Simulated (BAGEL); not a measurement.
# HF/STO-3G (density fitting with qzvpp-jkfit) run of AlCNCl2 (SMILES N#[C][Al]([Cl])[Cl])

What is the vertical ionisation energy of AlCNCl2 at HF/STO-3G (density fitting with qzvpp-jkfit)? 

Program for the calculation: BAGEL 1.2.2.

3 further runs of the same task are left out: 2 that didn't finish, 1 set aside as unsound or not needed.

## Step 1: The system as given

AlCNCl2 has 5 atoms, charge 0, and is taken as a singlet. SMILES: `N#[C][Al]([Cl])[Cl]`. The coordinates come from a PBE0-D4/def2-TZVP relaxation.

Bond lengths: N1–C2 1.153 Å, C2–Al3 1.912 Å, Al3–Cl4 2.062 Å, Al3–Cl5 2.062 Å. Angles: N1–C2–Al3 179.9°, C2–Al3–Cl4 118.7°, C2–Al3–Cl5 118.7°, Cl4–Al3–Cl5 122.6°.

## Step 2: A single-point energy at HF/STO-3G (density fitting with qzvpp-jkfit)

job.json reads:

```json
{ "bagel" : [

{
  "title" : "molecule",
  "basis" : "sto-3g",
  "df_basis" : "qzvpp-jkfit",
  "angstrom" : true,
  "geometry" : [
    { "atom" : "N", "xyz" : [    1.443500,   -1.461500,    1.381200 ] },
    { "atom" : "C", "xyz" : [    0.772200,   -0.785700,    0.731700 ] },
    { "atom" : "Al", "xyz" : [   -0.338400,    0.336700,   -0.345900 ] },
    { "atom" : "Cl", "xyz" : [   -2.023600,   -0.475700,   -1.213200 ] },
    { "atom" : "Cl", "xyz" : [    0.196200,    2.312600,   -0.595400 ] }
  ]
},
{ "title" : "hf" },
{ "title" : "print", "file" : "orbitals.molden", "orbitals" : true }

]}
```

On the command line:

```sh
$ BAGEL_NUM_THREADS=1 BAGEL job.json > job.out
```

Log:

```text
* using 1 threads per process

  ===============================================================
  ===============================================================

  *** Geometry ***

  { "atom" : "N", "xyz" : [      2.727820,     -2.761835,      2.610090 ] },
  { "atom" : "C", "xyz" : [      1.459247,     -1.484758,      1.382713 ] },
  { "atom" : "Al", "xyz" : [     -0.639483,      0.636271,     -0.653656 ] },
  { "atom" : "Cl", "xyz" : [     -3.824050,     -0.898943,     -2.292616 ] },
  { "atom" : "Cl", "xyz" : [      0.370764,      4.370181,     -1.125143 ] },

  Number of auxiliary basis functions:      536

  Since a DF basis is specified, we compute 2- and 3-index integrals:
    o Being stored without compression. Storage requirement is 0.006 GB

  Number of basis functions:       37
  Number of electrons      :       60

    * METHOD: MOLECULE                             0.21

  *** RHF ***

  === Nuclear Repulsion ===
   272.2232707247

      * DIIS with orbital gradients will be used.

  === RHF iteration (sto-3g) ===
      0      -1239.33508765          0.02222707           0.04
      1      -1239.41483477          0.01932203           0.04
      2      -1239.51625592          0.00161465           0.04
      3      -1239.51749108          0.00035548           0.04
      4      -1239.51762421          0.00007398           0.03
      5      -1239.51762945          0.00002223           0.03
      6      -1239.51762997          0.00001145           0.03
      7      -1239.51763015          0.00000361           0.03
      8      -1239.51763017          0.00000107           0.04
      9      -1239.51763017          0.00000032           0.04
     10      -1239.51763017          0.00000003           0.03
     11      -1239.51763017          0.00000001           0.04
    * SCF iteration converged.

    * Permanent dipole moment:
           (    0.177872,    -0.178048,     0.171459) a.u.

    * METHOD: HF                                   0.53

    * METHOD: PRINT                                0.00

  ===============================================================
```

It took 0.91 s on 1 thread of Arm Neoverse V1, shared host.

## Step 3: The doublet cation, same level

hf.json reads:

```json
{ "bagel" : [

{
  "title" : "molecule",
  "basis" : "sto-3g",
  "df_basis" : "qzvpp-jkfit",
  "angstrom" : "true",
  "geometry" : [
    { "atom" : "N", "xyz" : [       1.443500,      -1.461500,       1.381200 ] },
    { "atom" : "C", "xyz" : [       0.772200,      -0.785700,       0.731700 ] },
    { "atom" : "Al", "xyz" : [      -0.338400,       0.336700,      -0.345900 ] },
    { "atom" : "Cl", "xyz" : [      -2.023600,      -0.475700,      -1.213200 ] },
    { "atom" : "Cl", "xyz" : [       0.196200,       2.312600,      -0.595400 ] }
  ]
},

{ "title" : "uhf", "charge" : 1, "nopen" : 1 },

{ "title" : "print", "file" : "orbitals.molden", "orbitals" : "true" }

]}
```

On the command line:

```sh
$ BAGEL_NUM_THREADS=1 BAGEL hf.json > hf.out
```

Log:

```text
* using 1 threads per process

  ===============================================================
  ===============================================================

  *** Geometry ***

  { "atom" : "N", "xyz" : [      2.727820,     -2.761835,      2.610090 ] },
  { "atom" : "C", "xyz" : [      1.459247,     -1.484758,      1.382713 ] },
  { "atom" : "Al", "xyz" : [     -0.639483,      0.636271,     -0.653656 ] },
  { "atom" : "Cl", "xyz" : [     -3.824050,     -0.898943,     -2.292616 ] },
  { "atom" : "Cl", "xyz" : [      0.370764,      4.370181,     -1.125143 ] },

  Number of auxiliary basis functions:      536

  Since a DF basis is specified, we compute 2- and 3-index integrals:
    o Being stored without compression. Storage requirement is 0.006 GB

  Number of basis functions:       37
  Number of electrons      :       60

    * METHOD: MOLECULE                             0.21

  *** Open-shell HF ***

  === Nuclear Repulsion ===
   272.2232707247

      * DIIS with orbital gradients will be used.

  === UHF iteration (sto-3g) ===
      0      -1238.89146801          0.04286112           0.07
      1      -1238.97039373          0.04684985           0.07
      2      -1238.93916688          0.04856906           0.07
      3      -1239.12132716          0.00519243           0.07
      4      -1239.12925474          0.00391305           0.07
      5      -1239.14182640          0.00159359           0.07
      6      -1239.14686703          0.00082386           0.07
      7      -1239.14927844          0.00049494           0.07
      8      -1239.15155860          0.00027099           0.07
      9      -1239.15247330          0.00034752           0.07
     10      -1239.15368549          0.00019471           0.07
     11      -1239.15378978          0.00014372           0.07
     12      -1239.15388625          0.00005063           0.07
     13      -1239.15388619          0.00001348           0.07
     14      -1239.15388684          0.00000540           0.07
     15      -1239.15388694          0.00000288           0.07
     16      -1239.15388695          0.00000128           0.07
     17      -1239.15388696          0.00000069           0.07
     18      -1239.15388697          0.00000028           0.07
     19      -1239.15388697          0.00000022           0.07
     20      -1239.15388697          0.00000012           0.07
     21      -1239.15388697          0.00000007           0.07
     22      -1239.15388697          0.00000006           0.07
     23      -1239.15388697          0.00000004           0.07
     24      -1239.15388697          0.00000001           0.07
     25      -1239.15388697          0.00000001           0.07
    * SCF iteration converged.

    * S^2 (UHF) is 1.1095

    * Permanent dipole moment:
           (   -2.282737,     2.306635,    -2.214517) a.u.

    * METHOD: UHF                                  1.94

    * METHOD: PRINT                                0.00

  ===============================================================
```

Wall time 2.3 s (1 thread of Arm Neoverse V1, shared host).

## Step 4: Summary of results

Level: HF/STO-3G (density fitting with qzvpp-jkfit).

| quantity | value |
| --- | --- |
| singlet AlCNCl2: total energy | -1239.51763 Eh |
| singlet AlCNCl2: dipole moment | 0.77 D |
| singlet AlCNCl2: HOMO energy | -11.21 eV |
| singlet AlCNCl2: LUMO energy | 5.33 eV |
| singlet AlCNCl2: HOMO–LUMO gap | 16.54 eV |
| doublet cation: total energy | -1239.15389 Eh |
| doublet cation: ⟨S²⟩ | 1.109 |
| vertical ionisation energy (to the doublet cation) | 9.898 eV |

What this shows: Removing an electron at fixed nuclei costs 9.90 eV (228 kcal/mol). −ε(HOMO) before ionisation, 11.21 eV, is 1.32 eV above this ionisation energy. In a minimal basis such a difference can be off by several eV, whatever the method. ⟨S²⟩ (doublet cation) is 1.11 where a pure doublet has 0.75: the reference is spin-contaminated.
